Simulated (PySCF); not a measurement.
# DyF7 (-4): ligand-field states

Aim: compute the ligand-field states of DyF7 (-4).

Programs: PySCF 2.14.0, with routines of our own; each step states its level. All values are computed. Atoms count from 0.

### 1 The system as given

8 atoms, charge -4, states of the metal's open shell are computed; geometry from: model geometry, bond lengths from ionic radii.

### 2 Ligand-field states: state-averaged CASSCF in water

The job: settings as JSON, then the geometry in Å.

```
{"job": {"kind": "lf", "basis": {"metal": "x2c-TZVPall", "ligand": "x2c-SVPall"}, "nevpt": false, "solvent": "water", "roots": {"6": 21, "4": 128, "2": 130}}, "charge": -4, "metal": "Dy", "open_shell": "f9"}
Dy     0.000000     0.000000     0.000000
F      0.000000     0.000000     2.272000
F      0.000000     0.000000    -2.272000
F      2.272000     0.000000     0.000000
F      0.702087     2.160800     0.000000
F     -1.838087     1.335448     0.000000
F     -1.838087    -1.335448     0.000000
F      0.702087    -2.160800     0.000000
```

With the program's defaults for keys left out, this is: state-averaged CASSCF of the metal f shell, state-interaction spin-orbit coupling.

Started as:

```
$ OMP_NUM_THREADS=1 python lf_run.py task.json out
```

This one command runs all jobs of the session in turn.

What it wrote:

```text
basis functions 202, electrons 133, active (9e, 7o)
stage 1: DIIS on the effective Fock matrix, level shift 0.30
cycle   1  E = -12777.8502067365  dE = -1.278e+04  max|g| = 1.073e+01
cycle   2  E = -12523.2116394833  dE =  2.546e+02  max|g| = 2.059e+01
cycle   3  E = -12297.1146297534  dE =  2.261e+02  max|g| = 2.408e+01
cycle   4  E = -12636.9776195287  dE = -3.399e+02  max|g| = 1.696e+01
cycle   5  E = -12635.5333157629  dE =  1.444e+00  max|g| = 1.646e+01
cycle   6  E = -12645.4845653839  dE = -9.951e+00  max|g| = 1.599e+01
cycle   7  E = -12679.7133389884  dE = -3.423e+01  max|g| = 1.699e+01
cycle   8  E = -12725.9800108479  dE = -4.627e+01  max|g| = 1.590e+01
cycle   9  E = -12784.4650298825  dE = -5.849e+01  max|g| = 8.149e+00
cycle  10  E = -12817.2604006936  dE = -3.280e+01  max|g| = 5.669e+00
cycle  11  E = -12848.2144164563  dE = -3.095e+01  max|g| = 1.082e+00
cycle  12  E = -12849.6122295632  dE = -1.398e+00  max|g| = 4.401e-01
cycle  13  E = -12849.8110170026  dE = -1.988e-01  max|g| = 3.366e-01
cycle  14  E = -12849.9530110318  dE = -1.420e-01  max|g| = 2.401e-01
cycle  15  E = -12849.7814682090  dE =  1.715e-01  max|g| = 3.845e-01
stage 2: quasi-Newton rotations from the point of smallest gradient
cycle  17  E = -12850.0074929738  dE = -5.448e-02  max|g| = 9.747e-02
cycle  18  E = -12850.0150483947  dE = -7.555e-03  max|g| = 7.650e-02
cycle  19  E = -12850.0174875733  dE = -2.439e-03  max|g| = 9.071e-03
cycle  20  E = -12850.0176214507  dE = -1.339e-04  max|g| = 5.281e-03
cycle  21  E = -12850.0176516219  dE = -3.017e-05  max|g| = 6.946e-04
cycle  22  E = -12850.0176528143  dE = -1.192e-06  max|g| = 2.770e-04
cycle  23  E = -12850.0176530087  dE = -1.944e-07  max|g| = 4.927e-05
cycle  24  E = -12850.0176530179  dE = -9.250e-09  max|g| = 2.497e-05
cycle  25  E = -12850.0176530195  dE = -1.586e-09  max|g| = 5.855e-06
converged average energy = -12850.0176530195

 mult deg   label        CASSCF/cm-1   NEVPT2/cm-1
   6   1   6A2''               0.0
   6   1   6H                115.9
   6   1   6H                118.1
   6   2   6E2''             396.0
   6   1   6A2'              539.9
   6   1   6A1'              540.5
   6   2   6E2'              660.0
   6   2   6E1''             799.2
   6   1   6A2''            7728.4
   6   2   6E2'             7742.4
   6   2   6E1'             7893.3
   6   2   6E2''            8063.4
   4   1   4A1''           24782.7
   4   2   4E1'            24811.3
   4   2   4E2''           24903.8
   4   2   4E1'            24968.6
   4   2   4E2'            24980.6
   4   2   4E1''           25025.3
   4   1   4A2''           25116.6
   4   2   4E1''           25211.1
   4   1   4A2'            25242.1
   4   1   4A1'            25243.2
   4   2   4E2'            25245.3
   4   2   4E1'            25279.3
   4   1   4A2''           25330.2
   4   2   4E1'            25358.5
   4   2   4E2''           25410.4
   4   2   4E2''           25416.5
   4   2   4E2'            25503.8
   4   2   4E1''           25580.9
   4   2   4E2'            25584.0
   4   2   4E2''           25625.3
   4   2   4M              25632.6
   4   2   4E1''           25640.6
   4   1   4A1''           26371.4
   4   2   4E1'            26389.0
   4   2   4E2''           26401.1
   4   2   4E2'            26582.3
   4   2   4E1''           26619.4
   4   1   4A2''           29747.1
   4   2   4E1'            29751.6
   4   2   4E2''           29764.4
   4   2   4E2'            29785.5
   4   2   4E1''           29817.2
   4   1   4A2'            29851.8
   4   1   4A1'            29854.1
   4   2   4E1''           29877.8
   4   2   4E2'            29881.6
   4   1   4A2'            31150.5
   4   1   4A1'            31153.3
   4   2   4E1''           31161.4
   4   2   4E1''           31187.7
   4   2   4E2'            31237.3
   4   2   4E2'            31244.6
   4   2   4E2''           31300.9
   4   2   4E1'            31341.2
   4   1   4A1''           31355.7
   4   2   4E2''           31416.9
   4   1   4A1''           32926.3
   4   2   4E2''           33108.3

spin-orbit levels / cm-1
      0.00  x2  6A2'' 0.39 6H 0.24 6H 0.23
     68.62  x2  6A2'' 0.26 6H 0.23 6H 0.22
    194.62  x2  6E2'' 0.36 6H 0.18 6H 0.18
    353.37  x2  6E2'' 0.43 6E2' 0.28 6H 0.09
    426.04  x2  6A2' 0.47 6A1' 0.47 4E1'' 0.05
    505.33  x2  6E2' 0.46 6E2'' 0.28 6E1'' 0.19
    589.91  x2  6E1'' 0.60 6A2' 0.17 6A1' 0.17
    600.97  x2  6E1'' 0.44 6E2' 0.41 6A2' 0.05
   3593.20  x2  6E2'' 0.37 6H 0.26 6H 0.25
   3625.95  x2  6E2'' 0.30 6A2'' 0.28 6E2' 0.17
   3695.73  x2  6A2'' 0.33 6E2' 0.31 6E2'' 0.10
   3802.02  x2  6E1'' 0.25 6E2' 0.24 6H 0.21
   3913.12  x2  6E2'' 0.45 6E1'' 0.37 6A2' 0.08
   3959.83  x2  6E2' 0.43 6A1' 0.22 6A2' 0.21
   3967.64  x2  6E1'' 0.36 6A2' 0.31 6A1' 0.31
   6153.08  x2  6E2'' 0.50 6A2'' 0.17 6E2' 0.15
   6158.53  x2  6H 0.30 6E2' 0.29 6H 0.28
   6189.33  x2  6A2'' 0.36 6E1'' 0.24 6E2' 0.14
   6257.27  x2  6E1'' 0.30 6E2'' 0.20 6H 0.15
   6339.05  x2  6E2' 0.33 6E2'' 0.21 6A2' 0.20
   6485.53  x2  6E1'' 0.41 6A1' 0.22 6A2' 0.22
   8086.64  x2  6A2'' 0.20 6E1'' 0.18 6E2' 0.15
   8096.41  x2  6E2'' 0.34 6E2' 0.28 6H 0.13
   8114.10  x2  6E1'' 0.29 6A2'' 0.16 6H 0.14
   8206.83  x2  6E2' 0.25 6E2'' 0.24 6A1' 0.19
   8365.57  x2  6E1'' 0.38 6A1' 0.19 6A2' 0.19
   9581.51  x2  6E1'' 0.28 6A2'' 0.19 6H 0.16
   9582.83  x2  6E2'' 0.29 6E2' 0.25 6H 0.14
   9688.18  x2  6E2' 0.24 6E2'' 0.22 6A1' 0.16
   9838.20  x2  6E1'' 0.32 6A1' 0.19 6A2' 0.19
```

Wall time 38 s (1 thread of Arm Neoverse V2, shared host); peak memory 0.63 GiB.

Warnings kept with the result: spin Hamiltonian not valid, low-lying orbital states.

Key values:

| quantity | value |
| --- | --- |
| spin-orbit constant ζ | 1939 cm⁻¹ |

Powder susceptibility:

| T (K) | χT (cm³ K/mol) | μ(eff) |
| --- | --- | --- |
| 2 | 7.402 | 7.69 |
| 5 | 7.823 | 7.91 |
| 10 | 8.525 | 8.26 |
| 20 | 9.852 | 8.88 |
| 30 | 10.871 | 9.32 |
| 50 | 12.031 | 9.81 |
| 75 | 12.706 | 10.08 |
| 100 | 13.064 | 10.22 |
| 150 | 13.438 | 10.37 |
| 200 | 13.632 | 10.44 |
| 250 | 13.747 | 10.48 |
| 300 | 13.820 | 10.51 |

### 3 Ligand-field states: state-averaged CASSCF (basis x2c-QZVPall on the metal, x2c-SVPall on the rest) in water

The job: settings as JSON, then the geometry in Å.

```
{"job": {"kind": "lf", "basis": {"metal": "x2c-QZVPall", "ligand": "x2c-SVPall"}, "nevpt": false, "solvent": "water", "roots": {"6": 21, "4": 128, "2": 130}}, "charge": -4, "metal": "Dy", "open_shell": "f9"}
Dy     0.000000     0.000000     0.000000
F      0.000000     0.000000     2.272000
F      0.000000     0.000000    -2.272000
F      2.272000     0.000000     0.000000
F      0.702087     2.160800     0.000000
F     -1.838087     1.335448     0.000000
F     -1.838087    -1.335448     0.000000
F      0.702087    -2.160800     0.000000
```

Method: state-averaged CASSCF of the metal f shell, state-interaction spin-orbit coupling.

What it wrote:

```text
basis functions 258, electrons 133, active (9e, 7o)
stage 1: DIIS on the effective Fock matrix, level shift 0.30
cycle   1  E = -12784.6810955827  dE = -1.278e+04  max|g| = 9.896e+00
cycle   2  E = -12557.9025789838  dE =  2.268e+02  max|g| = 1.934e+01
cycle   3  E = -12240.7365179382  dE =  3.172e+02  max|g| = 2.315e+01
cycle   4  E = -12784.6290815914  dE = -5.439e+02  max|g| = 8.840e+00
cycle   5  E = -12809.7691394357  dE = -2.514e+01  max|g| = 5.435e+00
cycle   6  E = -12847.2256780838  dE = -3.746e+01  max|g| = 1.902e+00
cycle   7  E = -12848.7582255621  dE = -1.533e+00  max|g| = 8.201e-01
cycle   8  E = -12849.7279293305  dE = -9.697e-01  max|g| = 7.703e-01
cycle   9  E = -12850.0435106826  dE = -3.156e-01  max|g| = 2.712e-01
cycle  10  E = -12850.0920107475  dE = -4.850e-02  max|g| = 1.201e-01
cycle  11  E = -12849.7794141501  dE =  3.126e-01  max|g| = 5.539e-01
cycle  12  E = -12849.5402078850  dE =  2.392e-01  max|g| = 7.136e-01
cycle  13  E = -12849.0818553524  dE =  4.584e-01  max|g| = 9.358e-01
cycle  14  E = -12848.8888091537  dE =  1.930e-01  max|g| = 9.691e-01
cycle  15  E = -12848.6945136512  dE =  1.943e-01  max|g| = 9.815e-01
stage 2: quasi-Newton rotations from the point of smallest gradient
cycle  17  E = -12850.1293774625  dE = -3.737e-02  max|g| = 7.309e-02
cycle  18  E = -12850.1311056007  dE = -1.728e-03  max|g| = 5.198e-02
cycle  19  E = -12850.1322687489  dE = -1.163e-03  max|g| = 4.176e-03
cycle  20  E = -12850.1322875442  dE = -1.880e-05  max|g| = 2.005e-03
cycle  21  E = -12850.1322927619  dE = -5.218e-06  max|g| = 1.995e-04
cycle  22  E = -12850.1322929109  dE = -1.490e-07  max|g| = 5.831e-05
cycle  23  E = -12850.1322929170  dE = -6.148e-09  max|g| = 1.949e-05
cycle  24  E = -12850.1322929176  dE = -5.693e-10  max|g| = 7.380e-06
converged average energy = -12850.1322929176

 mult deg   label        CASSCF/cm-1   NEVPT2/cm-1
   6   1   6A2''               0.0
   6   1   6H                114.1
   6   1   6H                116.2
   6   2   6E2''             389.2
   6   1   6A2'              514.8
   6   1   6A1'              515.4
   6   2   6E2'              646.3
   6   2   6E1''             776.3
   6   1   6A2''            7715.3
   6   2   6E2'             7734.0
   6   2   6E1'             7878.5
   6   2   6E2''            8048.3
   4   1   4A1''           24781.2
   4   2   4E1'            24809.1
   4   2   4E2''           24899.2
   4   2   4E1'            24972.1
   4   2   4E2'            24974.5
   4   2   4E1''           25010.8
   4   1   4A2''           25109.3
   4   2   4E1''           25198.5
   4   1   4A2'            25226.6
   4   1   4A1'            25227.7
   4   2   4E2'            25237.9
   4   2   4E1'            25269.5
   4   1   4A2''           25319.7
   4   2   4E1'            25347.7
   4   2   4E2''           25404.2
   4   2   4E2''           25406.5
   4   2   4E2'            25490.4
   4   2   4E1''           25566.8
   4   2   4E2'            25575.7
   4   2   4E2''           25611.6
   4   2   4M              25619.0
   4   2   4E1''           25629.1
   4   1   4A1''           26366.2
   4   2   4E1'            26383.6
   4   2   4E2''           26395.1
   4   2   4E2'            26566.4
   4   2   4E1''           26601.2
   4   1   4A2''           29738.9
   4   2   4E1'            29743.9
   4   2   4E2''           29757.7
   4   2   4E2'            29779.5
   4   2   4E1''           29810.3
   4   1   4A2'            29842.3
   4   1   4A1'            29844.6
   4   2   4E1''           29865.1
   4   2   4E2'            29867.5
   4   1   4A2'            31140.8
   4   1   4A1'            31143.7
   4   2   4E1''           31151.9
   4   2   4E1''           31177.7
   4   2   4E2'            31227.1
   4   2   4E2'            31234.2
   4   2   4E2''           31290.0
   4   2   4E1'            31330.0
   4   1   4A1''           31344.4
   4   2   4E2''           31404.1
   4   1   4A1''           32920.3
   4   2   4E2''           33099.0

spin-orbit levels / cm-1
      0.00  x2  6A2'' 0.39 6H 0.24 6H 0.23
     67.42  x2  6A2'' 0.26 6H 0.23 6H 0.22
    190.97  x2  6E2'' 0.36 6H 0.18 6H 0.18
    346.00  x2  6E2'' 0.43 6E2' 0.28 6H 0.09
    403.06  x2  6A2' 0.47 6A1' 0.47 4E1'' 0.05
    493.15  x2  6E2' 0.46 6E2'' 0.28 6E1'' 0.19
    568.15  x2  6E1'' 0.60 6A2' 0.17 6A1' 0.17
    583.54  x2  6E1'' 0.44 6E2' 0.41 6A2' 0.05
   3593.72  x2  6E2'' 0.37 6H 0.26 6H 0.25
   3625.46  x2  6E2'' 0.29 6A2'' 0.28 6E2' 0.17
   3693.01  x2  6A2'' 0.33 6E2' 0.31 6E2'' 0.10
   3795.65  x2  6E1'' 0.25 6E2' 0.24 6H 0.21
   3902.18  x2  6E2'' 0.44 6E1'' 0.37 6A2' 0.08
   3945.11  x2  6E2' 0.43 6A1' 0.22 6A2' 0.22
   3948.24  x2  6E1'' 0.36 6A2' 0.31 6A1' 0.31
   6153.54  x2  6E2'' 0.50 6A2'' 0.17 6E2' 0.15
   6158.01  x2  6H 0.30 6E2' 0.29 6H 0.28
   6186.56  x2  6A2'' 0.36 6E1'' 0.24 6E2' 0.14
   6250.83  x2  6E1'' 0.30 6E2'' 0.20 6H 0.15
   6328.95  x2  6E2' 0.33 6E2'' 0.21 6A2' 0.20
   6469.01  x2  6E1'' 0.41 6A1' 0.22 6A2' 0.22
   8086.53  x2  6A2'' 0.20 6E1'' 0.18 6E2'' 0.15
   8097.31  x2  6E2'' 0.34 6E2' 0.28 6H 0.13
   8110.94  x2  6E1'' 0.29 6A2'' 0.16 6H 0.14
   8199.59  x2  6E2' 0.25 6E2'' 0.24 6A1' 0.19
   8352.27  x2  6E1'' 0.38 6A1' 0.19 6A2' 0.19
   9581.72  x2  6E1'' 0.30 6A2'' 0.19 6H 0.16
   9585.25  x2  6E2'' 0.30 6E2' 0.27 6H 0.13
   9682.74  x2  6E2' 0.24 6E2'' 0.22 6A1' 0.16
   9826.95  x2  6E1'' 0.33 6A1' 0.19 6A2' 0.19
```

It took 63 s on 1 thread of Arm Neoverse V2, shared host; peak memory 0.84 GiB.

Warnings kept with the result: spin Hamiltonian not valid, low-lying orbital states.

From this job:

| quantity | value |
| --- | --- |
| spin-orbit constant ζ | 1940 cm⁻¹ |

Powder susceptibility:

| T (K) | χT (cm³ K/mol) | μ(eff) |
| --- | --- | --- |
| 2 | 7.406 | 7.70 |
| 20 | 9.894 | 8.89 |
| 100 | 13.084 | 10.23 |
| 300 | 13.828 | 10.52 |

### 4 Ligand-field states: state-averaged CASSCF (stretch 1.5) in water

The job: settings as JSON, then the geometry in Å.

```
{"job": {"kind": "lf", "basis": {"metal": "x2c-TZVPall", "ligand": "x2c-SVPall"}, "nevpt": false, "solvent": "water", "roots": {"6": 21, "4": 128, "2": 130}, "max_cycle": 87}, "charge": -4, "metal": "Dy", "open_shell": "f9"}
Dy     0.000000     0.000000     0.000000
F      0.000000     0.000000     3.408000
F      0.000000     0.000000    -3.408000
F      3.408000     0.000000     0.000000
F      1.053130     3.241200     0.000000
F     -2.757130     2.003172     0.000000
F     -2.757130    -2.003172     0.000000
F      1.053130    -3.241200     0.000000
```

With the program's defaults for keys left out, this is: state-averaged CASSCF of the metal f shell, state-interaction spin-orbit coupling.

What it wrote:

```text
basis functions 202, electrons 133, active (9e, 7o)
stage 1: DIIS on the effective Fock matrix, level shift 0.30
cycle   1  E = -12801.4031996426  dE = -1.280e+04  max|g| = 9.931e+00
cycle   2  E = -12569.9944417766  dE =  2.314e+02  max|g| = 1.701e+01
cycle   3  E = -12301.5809224801  dE =  2.684e+02  max|g| = 2.353e+01
cycle   4  E = -12780.5662137253  dE = -4.790e+02  max|g| = 1.112e+01
cycle   5  E = -12803.8971617468  dE = -2.333e+01  max|g| = 8.351e+00
cycle   6  E = -12846.9306338528  dE = -4.303e+01  max|g| = 2.332e+00
cycle   7  E = -12849.1552363188  dE = -2.225e+00  max|g| = 7.315e-01
cycle   8  E = -12849.4561372039  dE = -3.009e-01  max|g| = 2.065e-01
cycle   9  E = -12849.4665493709  dE = -1.041e-02  max|g| = 8.400e-02
cycle  10  E = -12849.4057535905  dE =  6.080e-02  max|g| = 1.947e-01
cycle  11  E = -12849.4740751018  dE = -6.832e-02  max|g| = 1.284e-01
cycle  12  E = -12849.4723363752  dE =  1.739e-03  max|g| = 8.082e-02
cycle  13  E = -12849.4799227889  dE = -7.586e-03  max|g| = 5.207e-02
cycle  14  E = -12849.4731650169  dE =  6.758e-03  max|g| = 8.610e-02
cycle  15  E = -12849.4828884338  dE = -9.723e-03  max|g| = 3.680e-02
stage 2: quasi-Newton rotations from the point of smallest gradient
cycle  17  E = -12849.4842402917  dE = -1.352e-03  max|g| = 4.209e-02
cycle  18  E = -12849.4849561377  dE = -7.158e-04  max|g| = 9.723e-03
cycle  19  E = -12849.4849949183  dE = -3.878e-05  max|g| = 1.492e-03
cycle  20  E = -12849.4849977894  dE = -2.871e-06  max|g| = 5.601e-04
cycle  21  E = -12849.4849984274  dE = -6.381e-07  max|g| = 1.322e-04
cycle  22  E = -12849.4849984734  dE = -4.593e-08  max|g| = 4.379e-05
cycle  23  E = -12849.4849984753  dE = -1.892e-09  max|g| = 6.177e-06
converged average energy = -12849.4849984753

 mult deg   label        CASSCF/cm-1   NEVPT2/cm-1
   6   1   6A2''               0.0
   6   2   6E1'                9.1
   6   2   6E2''              32.6
   6   1   6H                 59.5
   6   2   6H                 60.1
   6   1   6A1'               60.7
   6   2   6E1''              74.8
   6   2   6E2'             7469.9
   6   1   6A2''            7480.5
   6   2   6E1'             7489.6
   6   2   6E2''            7499.7
   4   1   4A1''           24761.4
   4   2   4E1'            24765.0
   4   2   4E2''           24774.9
   4   1   4I              24788.5
   4   3   4I              24789.2
   4   2   4E1''           24801.1
   4   1   4A2'            24804.5
   4   1   4A1'            24804.5
   4   1   4A2''           25058.1
   4   2   4E2'            25066.0
   4   2   4E1'            25071.0
   4   2   4E2''           25093.4
   4   2   4E1'            25143.0
   4   2   4E2''           25179.1
   4   1   4A2''           25182.7
   4   2   4E1'            25184.1
   4   2   4E2''           25188.1
   4   2   4E2'            25193.7
   4   2   4E2'            25197.7
   4   2   4E1''           25199.7
   4   1   4A2'            25204.2
   4   3   4M              25204.4
   4   2   4G              26188.6
   4   1   4G              26188.9
   4   2   4E2''           26193.5
   4   2   4E2'            26202.6
   4   2   4E1''           26215.9
   4   1   4A2''           29556.0
   4   2   4E1'            29556.8
   4   2   4E2''           29558.8
   4   2   4E2'            29561.7
   4   2   4E1''           29564.7
   4   1   4A2'            29567.2
   4   3   4K              29568.5
   4   2   4E2'            29571.1
   4   1   4A2'            31002.2
   4   3   4L              31002.6
   4   2   4E1''           31005.3
   4   2   4E2'            31009.2
   4   2   4E2'            31010.0
   4   2   4E2''           31014.5
   4   2   4E1'            31017.8
   4   1   4A1''           31018.9
   4   2   4E2''           31023.9
   4   1   4A1''           32886.3
   4   2   4E2''           32899.3
   4   2   4E1'            32910.8
   4   1   4A2''           34413.1
   4   1   4H              34413.1

spin-orbit levels / cm-1
      0.00  x2  6E1' 0.46 6A2'' 0.37 6E2'' 0.10
      6.25  x2  6E1' 0.44 6A2'' 0.24 6E2'' 0.23
     17.51  x2  6E2'' 0.38 6E1' 0.34 6A2'' 0.08
     31.88  x2  6E2'' 0.42 6H 0.16 6H 0.16
     46.39  x2  6E2'' 0.25 6H 0.24 6H 0.23
     50.92  x2  6H 0.47 6A1' 0.47 4I 0.05
     57.30  x2  6E1'' 0.45 6H 0.25 6H 0.20
     60.33  x2  6E1'' 0.63 6H 0.16 6A1' 0.16
   3479.17  x2  6E1' 0.48 6E2'' 0.39 6A2'' 0.05
   3483.15  x2  6A2'' 0.28 6E2'' 0.28 6E1' 0.19
   3490.50  x2  6A2'' 0.29 6E1' 0.19 6H 0.16
   3500.40  x2  6E1' 0.38 6E1'' 0.28 6H 0.12
   3511.04  x2  6E2'' 0.45 6E1'' 0.37 6H 0.07
   3519.66  x2  6H 0.42 6H 0.22 6A1' 0.20
   3522.95  x2  6E1'' 0.33 6A1' 0.32 6H 0.32
   5968.38  x2  6E2'' 0.46 6E1' 0.16 6A2'' 0.15
   5970.13  x2  6E1' 0.54 6H 0.15 6H 0.15
   5973.89  x2  6A2'' 0.36 6E1'' 0.27 6E2'' 0.18
   5980.86  x2  6E1' 0.32 6E1'' 0.28 6E2'' 0.15
   5991.69  x2  6H 0.36 6E2'' 0.23 6A1' 0.19
   6006.51  x2  6E1'' 0.38 6H 0.29 6A1' 0.24
   7894.79  x2  6E2'' 0.31 6E1' 0.24 6H 0.14
   7895.69  x2  6E1' 0.27 6E2'' 0.21 6E1'' 0.20
   7899.13  x2  6E1'' 0.27 6E1' 0.26 6A2'' 0.19
   7908.99  x2  6H 0.29 6E2'' 0.27 6A1' 0.18
   7926.75  x2  6E1'' 0.36 6H 0.28 6A1' 0.20
   9403.64  x2  6E2'' 0.33 6E1' 0.24 6H 0.14
   9405.38  x2  6E1'' 0.33 6E1' 0.30 6A2'' 0.22
   9414.87  x2  6H 0.25 6E2'' 0.24 6A1' 0.14
   9434.49  x2  6E1'' 0.32 6H 0.28 6A1' 0.20
```

It took 30 s on 1 thread of Arm Neoverse V2, shared host; peak memory 0.67 GiB.

The run ended normally, but its values are not to be used for the molecule: all coordinates were scaled by 1.5.

### 5 The runs side by side

From the CASSCF states (cm⁻¹; the spread is that of the fitted one-electron ligand-field levels):

| step | setting | ground state | next state | orbital spread | ζ | μ(eff), 300 K |
| --- | --- | --- | --- | --- | --- | --- |
| 2 | as given | 6A2'' | 6H at 116 | 792 | 1939 | 10.51 |
| 3 | basis x2c-QZVPall on the metal, x2c-SVPall on the rest | 6A2'' | 6H at 114 | 768 | 1940 | 10.52 |

### 6 Outcome

| quantity | value |
| --- | --- |
| spin-orbit constant ζ (step 2, state-averaged CASSCF in water) | 1939 cm⁻¹ |
| ground multiplicity, μ(eff) at 300 K (step 2, 7 donors at 2.27 Å) | 6, 10.51 μB |
| ground multiplicity, μ(eff) at 300 K (step 3, 7 donors at 2.27 Å) | 6, 10.52 μB |
| runs | 0 failed, 1 ended on unsound input |

**Reading.** In step 2, χT goes from 7.40 at 2 K to 13.82 cm³ K/mol at 300 K, as higher levels fill or mix in.
